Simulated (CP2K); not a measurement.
**CH8BNO (SMILES C[BH-]([NH3+])O) at GFN2-xTB**

Aim: the energy change on altering one bond length of CH8BNO at GFN2-xTB, from 2 runs. 

The results are computed with CP2K 2026.2.

4 further runs of the same task are left out: 4 set aside as unsound or not needed.

### Step 1. Starting point

CH8BNO: 12 atoms, total charge 0, spin state singlet. SMILES: `C[BH-]([NH3+])O`. The shape is that of a GFN2-xTB optimisation. This is one conformer, not always the lowest.

Bond lengths: C1–B2 1.614 Å, B2–N3 1.797 Å, B2–O4 1.412 Å, C1–H5 1.089 Å, C1–H6 1.087 Å, C1–H7 1.088 Å, B2–H8 1.197 Å, N3–H9 1.012 Å, N3–H10 1.013 Å, N3–H11 1.013 Å, O4–H12 0.954 Å. Some angles: C1–B2–N3 101.8°, C1–B2–O4 113.6°, N3–B2–O4 102.8°, C1–B2–H8 116.4°, N3–B2–H8 101.7°, O4–B2–H8 117.2°, B2–C1–H5 112.8°, B2–C1–H6 110.1°, B2–C1–H7 112.1°, B2–N3–H9 109.7°.

### Step 2. Energy and gradient at GFN2-xTB

The input, run.inp:

```
&GLOBAL
  PROJECT run
  RUN_TYPE ENERGY_FORCE
  PRINT_LEVEL MEDIUM
&END GLOBAL
&FORCE_EVAL
  METHOD QUICKSTEP
  &DFT
    CHARGE 0
    MULTIPLICITY 1
    ! Quickstep
    &QS
      METHOD XTB
      EPS_DEFAULT 1.0E-10
      &XTB
        GFN_TYPE TBLITE
        &TBLITE
          METHOD GFN2
        &END TBLITE
        CHECK_ATOMIC_CHARGES F
      &END XTB
    &END QS
    &POISSON
      PERIODIC NONE
      POISSON_SOLVER ANALYTIC
    &END POISSON
    ! SCF settings
    &SCF
      SCF_GUESS ATOMIC
      EPS_SCF 1.0E-06
      MAX_SCF 150
      ADDED_MOS 2
      &DIAGONALIZATION
        ALGORITHM STANDARD
      &END DIAGONALIZATION
      &MIXING
        METHOD DIRECT_P_MIXING
        ALPHA 0.4
      &END MIXING
    &END SCF
    &PRINT
      &MOMENTS
        PERIODIC F
        REFERENCE COM
        MAX_MOMENT 1
      &END MOMENTS
      &MO ON
        ENERGIES T
        OCCUPATION_NUMBERS T
        NDIGITS 6
        &EACH
          QS_SCF 0
        &END EACH
        ADD_LAST NUMERIC
      &END MO
      &HIRSHFELD OFF
      &END HIRSHFELD
    &END PRINT
  &END DFT
  &SUBSYS
    ! vacuum box
    &CELL
      ABC [angstrom] 19.5 19.4 19.7
      PERIODIC NONE
    &END CELL
    &COORD
      UNIT bohr
      C     -1.4211685     2.0528851    -1.0404076
      B     -0.9187093    -0.5729272     0.4288733
      N      2.3194876    -1.2078562    -0.3751295
      O     -0.8278323    -0.3119182     3.0832582
      H     -1.0598340     1.9164846    -3.0617910
      H     -3.3838948     2.6184423    -0.8220309
      H     -0.2775252     3.5881553    -0.2917359
      H     -1.9625562    -2.4024655    -0.3945370
      H      2.5323086    -1.1722349    -2.2750035
      H      2.8883330    -2.8876905     0.3435711
      H      3.2933769     0.2235735     0.4400983
      H     -1.1819670    -1.8444672     3.9648533
    &END COORD
    &TOPOLOGY
      &CENTER_COORDINATES
      &END CENTER_COORDINATES
    &END TOPOLOGY
  &END SUBSYS
  ! extra output
  &PRINT
    &FORCES ON
    &END FORCES
  &END PRINT
&END FORCE_EVAL
```

Started as:

```bash
$ OMP_NUM_THREADS=1 cp2k.psmp -i run.inp -o run.out
```

The program printed:

```text
CP2K| version string:                                       CP2K version 2026.2
 CP2K| Input file name                                                   run.inp

 GLOBAL| Basis set file name                                           BASIS_SET
 GLOBAL| Potential file name                                           POTENTIAL
 GLOBAL| Coordinate file name                                      __STD_INPUT__
 GLOBAL| Method name                                                        CP2K
 GLOBAL| Project name                                                        run
 GLOBAL| Run type                                                   ENERGY_FORCE
 GLOBAL| FFT library                                                       FFTW3
 GLOBAL| Diagonalization library                                       ScaLAPACK
 GLOBAL| Global print level                                               MEDIUM
 GLOBAL| Total number of message passing processes                             1
 GLOBAL| Number of threads for this process                                    1
 GLOBAL| CPU model name           Intel(R) Xeon(R) Platinum 8259CL CPU @ 2.50GHz

 CELL| Volume [angstrom^3]:                                          7452.510000
 CELL| Vector a [angstrom]:      19.500     0.000     0.000   |a| =    19.500000
 CELL| Vector b [angstrom]:       0.000    19.400     0.000   |b| =    19.400000
 CELL| Vector c [angstrom]:       0.000     0.000    19.700   |c| =    19.700000
 CELL| Angle (b,c), alpha [degree]:                                    90.000000
 CELL| Angle (a,c), beta  [degree]:                                    90.000000
 CELL| Angle (a,b), gamma [degree]:                                    90.000000
 CELL| Numerically orthorhombic:                                             YES
 CELL| Periodicity                                                          NONE

 GENERATE|  Preliminary Number of Bonds generated:                             0
 GENERATE|  Achieved consistency in connectivity generation.

                  #####   #####        #     #   #     #       #
                 #     # #     #      #    ##### #     #   # #####  ####
                 #     # #           #       #   ###   #       #   #    #
                 #     #  #####     #        #   #  #  #   #   #   ######
                 #   # #       #   #         #   #   # #   #   #   #
                 #    #  #     #  #          #   #  #  # # #   #    #   #
                  #### #  #####  #           #   ###   ##  #   #     ###

                                   GFN2-xTB
                                 Version 0.0

 xTB| Parameter file                                             xTB1_parameters
 xTB| Basis expansion STO-NG                                                   6
 xTB| Basis expansion STO-NG for Hydrogen                                      4
 xTB| Repulsive pair potential accuracy                               0.1000E-09
 xTB| Repulsive enhancement factor                                      0.000000
 xTB| Halogen interaction potential                                            T
 xTB| Halogen interaction potential cutoff radius                         20.000
 xTB| Nonbonded interactions                                                   F
 xTB| vdW potential type:                                              DFTD3(BJ)
 xTB| D3 Dispersion: Parameter                                         dftd3.dat
 xTB| Huckel constants ks kp kd                        1.850     2.250     2.000
 xTB| Huckel constants ksp k2sh                                  2.080     2.850
 xTB| Mataga-Nishimoto exponent                                            2.000
 xTB| Repulsion potential exponent                                         1.500
 xTB| Coordination number scaling kcn(s) kcn(p) kc     0.006    -0.003    -0.005
 xTB| Electronegativity scaling                                           -0.007
 xTB| Halogen potential scaling kxr kx2                          1.300     0.440
 xTB| SCC mixer:                                                       AUTO
 xTB| tblite accuracy:                                                 1.000E+00
 xTB| tblite SCC mixer damping:                                            0.400
 xTB| tblite SCC mixer iterations:                                           250
 xTB| tblite SCC mixer memory:                                               250
 xTB| tblite SCC mixer solver:                                         GVD
 xTB| tblite SCC mixer omega0:                                         1.000E-02
 xTB| tblite SCC mixer min weight:                                     1.000E+00
 xTB| tblite SCC mixer max weight:                                     1.000E+05
 xTB| tblite SCC mixer weight factor:                                  1.000E-02

 ATOMIC KIND INFORMATION

  1. Atomic kind: C                                     Number of atoms:       1

     Orbital Basis Set                                                 C _STO-4G

       Number of orbital shell sets:                                           2
       Number of orbital shells:                                               2
       Number of primitive Cartesian functions:                                8
       Number of Cartesian basis functions:                                    4
       Number of spherical basis functions:                                    4
       Norm type:                                                              3

     AE Potential information for                                         Carbon
       Gaussian exponent of the core charge distribution:               3.373250
       Electronic configuration (s p d ...):                       2   2   0   0

[... 112 lines left out ...]
 PW_GRID|   Bounds   2             -9       8                Points:          18
 PW_GRID|   Bounds   3             -9       8                Points:          18
 PW_GRID| Volume element (a.u.^3)   8.623         Volume (a.u.^3)     50292.0310
 PW_GRID| Grid span                                                    FULLSPACE

 POISSON| Solver                                                        ANALYTIC
 POISSON| Periodicity                                                       NONE

 Extrapolation method: initial_guess

 Number of electrons:                                                         26
 Number of occupied orbitals:                                                 13
 Number of molecular orbitals:                                                24

 Number of orbital functions:                                                 24
 Number of independent orbital functions:                                     24

 SCF WAVEFUNCTION OPTIMIZATION

  Step     Update method      Time    Convergence         Total energy    Change
  ------------------------------------------------------------------------------
     1 TBLite/Diag 0.40E+00    0.0     0.83716310       -13.7870139531 -1.38E+01
     2 TBLite/Diag 0.40E+00    0.0     0.81190512       -14.3014562476 -5.14E-01
     3 TBLite/Diag 0.40E+00    0.0     0.21567494       -14.4545059877 -1.53E-01
     4 TBLite/Diag 0.40E+00    0.0     0.01594020       -14.4552703152 -7.64E-04
     5 TBLite/Diag 0.40E+00    0.0     0.01089615       -14.4553337225 -6.34E-05
     6 TBLite/Diag 0.40E+00    0.0     0.00154224       -14.4553432955 -9.57E-06
     7 TBLite/Diag 0.40E+00    0.0     0.00085358       -14.4553435683 -2.73E-07
     8 TBLite/Diag 0.40E+00    0.0     0.00013600       -14.4553436945 -1.26E-07
     9 TBLite/Diag 0.40E+00    0.0     0.00012889       -14.4553437130 -1.85E-08
    10 TBLite/Diag 0.40E+00    0.0     0.00004637       -14.4553437188 -5.87E-09
    11 TBLite/Diag 0.40E+00    0.0     0.00000689       -14.4553437190 -2.13E-10
    12 TBLite/Diag 0.40E+00    0.0     0.00000218       -14.4553437190 -7.51E-12
    13 TBLite/Diag 0.40E+00    0.0     0.00000023       -14.4553437190  1.24E-14

  *** SCF run converged in    13 steps ***

  Core Hamiltonian energy:                                    -14.69326537288571
  Repulsive potential energy:                                   0.15334827793648
  Electrostatic energy:                                         0.08972489261434
  Self-consistent dispersion energy:                           -0.00515674185108
  Non-self consistent dispersion energy:                        0.00000522513794
  Correction for halogen bonding:                               0.00000000000000
  Electronic entropic energy:                                  -0.00000000000000
  Fermi energy:                                                -0.07673514305292

  Total energy:                                               -14.45534371904803
  Total energy (extrapolated to T->0):                        -14.45534371904803

 MULLIKEN POPULATION ANALYSIS

  # Atom   Element   Kind        Atomic population                    Net charge
       1     C          1                 4.192845                     -0.192845
       2     B          2                 2.695338                      0.304662
       3     N          3                 5.290711                     -0.290711
[... 8 lines of this table left out ...]
      12     H          5                 0.739762                      0.260238
 # Total charge                          26.000000                     -0.000000

 TB_DIPOLE| Dipole type                                             non-periodic
 TB_DIPOLE| Ref. Point [Bohr]      18.35672494      17.92417867      18.72233890
 TB_DIPOLE| Moment [a.u.]           1.47576338      -0.78396839      -0.40207326
 TB_DIPOLE| Moment [Debye]          3.75101602      -1.99264870      -1.02196819
 TB_DIPOLE| Derivative [a.u.]       0.00000000       0.00000000       0.00000000

 MO| EIGENVALUES AND OCCUPATION NUMBERS
 MO|
 MO|  Index      Eigenvalue [a.u.]        Eigenvalue [eV]             Occupation
 MO|      1              -0.644691             -17.542943               2.000000
 MO|      2              -0.623888             -16.976856               2.000000
 MO|      3              -0.559471             -15.223968               2.000000
[... 20 lines of this table left out ...]
 MO|     24               0.448580              12.206491               0.000000
 MO| Sum:                                                              26.000000
 MO| E(Fermi):           -0.076735 a.u.         -2.088069 eV
 MO| Band gap:            0.316825 a.u.          8.621236 eV

 ENERGY| Total FORCE_EVAL ( QS ) energy [hartree]            -14.455343719048035

 FORCES| Atomic forces [hartree/bohr]
 FORCES|   Atom     x               y               z               |f|
 FORCES|      1 -1.26632994E-04  8.29568260E-05  1.29314516E-04   1.99097951E-04
 FORCES|      2  1.62370194E-05 -3.75477957E-05 -2.31733165E-04   2.35316250E-04
 FORCES|      3  1.24763968E-04 -2.23994235E-04 -1.94967126E-04   3.22105022E-04
[... 9 lines of this table left out ...]
 FORCES| Sum     2.42844346E-17  1.13285574E-16  3.72897785E-17
 FORCES| Total atomic force                                       1.21712295E-16

 MEMORY| Estimated peak process memory [MiB]                                 189

 -------------------------------------------------------------------------------
 ----                             MULTIGRID INFO                            ----
 -------------------------------------------------------------------------------
 total grid count     :          1260              cutoff [a.u.]            1.00

 -------------------------------------------------------------------------------
 -                                                                             -
 -                                T I M I N G                                  -
 -                                                                             -
 -------------------------------------------------------------------------------
 SUBROUTINE                       CALLS  ASD         SELF TIME        TOTAL TIME
                                MAXIMUM       AVERAGE  MAXIMUM  AVERAGE  MAXIMUM
 CP2K                                 1  1.0    0.007    0.007    0.103    0.103
 qs_forces                            1  2.0    0.000    0.000    0.085    0.085
 qs_energies                          1  3.0    0.000    0.000    0.077    0.077
 scf_env_do_scf                       1  4.0    0.000    0.000    0.068    0.068
 scf_env_do_scf_inner_loop           13  5.0    0.008    0.008    0.068    0.068
 qs_scf_new_mos                      13  6.0    0.000    0.000    0.043    0.043
 cp_dbcsr_plus_fm_fm_t               15  7.9    0.000    0.000    0.023    0.023
 calculate_dm_sparse                 14  7.0    0.000    0.000    0.022    0.022
 dbcsr_multiply_generic              15  8.9    0.001    0.001    0.017    0.017
 rebuild_ks_matrix                   14  6.8    0.000    0.000    0.016    0.016
 build_tblite_ks_matrix              14  7.8    0.015    0.015    0.016    0.016
 qs_ks_update_qs_env                 13  6.0    0.000    0.000    0.014    0.014
 copy_dbcsr_to_fm                    27  7.4    0.000    0.000    0.013    0.013
 dbcsr_complete_redistribute         57  9.2    0.005    0.005    0.011    0.011
 make_m2s                            30  9.9    0.001    0.001    0.009    0.009
 -------------------------------------------------------------------------------

 -------------------------------------------------------------------------------
```

It took 1.5 s on 1 thread of Intel Xeon Platinum 8259CL at 2.50GHz (Skylake/Cascade Lake), shared host; peak memory 0.19 GiB.

[end of part 1 of 2]
